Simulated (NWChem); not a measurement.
System: C$_{2}$H$_{7}$ClSi; SMILES C[SiH](C)Cl

Here is an NWChem input.

```
start job
memory heap 200 mb stack 900 mb global 1100 mb
geometry units angstroms noautosym nocenter noautoz
  Si     0.398724    -0.383356     0.000000
  C     -0.282992    -1.167810     1.552858
  C     -0.282992    -1.167810    -1.552858
  Cl    -0.128590     1.636118     0.000000
  H      1.890708    -0.432994     0.000000
  H     -0.006066    -2.233647     1.597447
  H      0.114141    -0.671809     2.451228
  H     -1.381237    -1.095283     1.577774
  H      0.114141    -0.671809    -2.451228
  H     -0.006066    -2.233647    -1.597447
  H     -1.381237    -1.095283    -1.577774
end
basis spherical
  * library 6-311g**
end
dft
  xc b3lyp
  iterations 150
end
property
  shielding 7 1 2 4 5 6 7 8
end
task dft property
```

The geometry was optimised at PBE0/def2-SVP.

GIAO values for the isolated, static molecule; σ is the absolute isotropic shielding, δ = σ(reference) − σ with the isolated reference molecule computed at the same levels (13C: tetramethylsilane, 1H: tetramethylsilane, 29Si: tetramethylsilane).

Atoms are numbered as in the input.

Question: What results follow from this input? (B3LYP/6-311G** (spherical d), GIAO.) Quantities: δ Si1 (ppm); δ C2 (ppm); σ Cl4 (ppm); δ H5 (ppm); δ H6 (rotor mean) (ppm).

Answer: 
* **δ Si1 (ppm)**: 21.1
* **δ C2 (ppm)**: 2.8
* **σ Cl4 (ppm)**: 931.3
* **δ H5 (ppm)**: 5.30
* **δ H6 (rotor mean) (ppm)**: 0.39
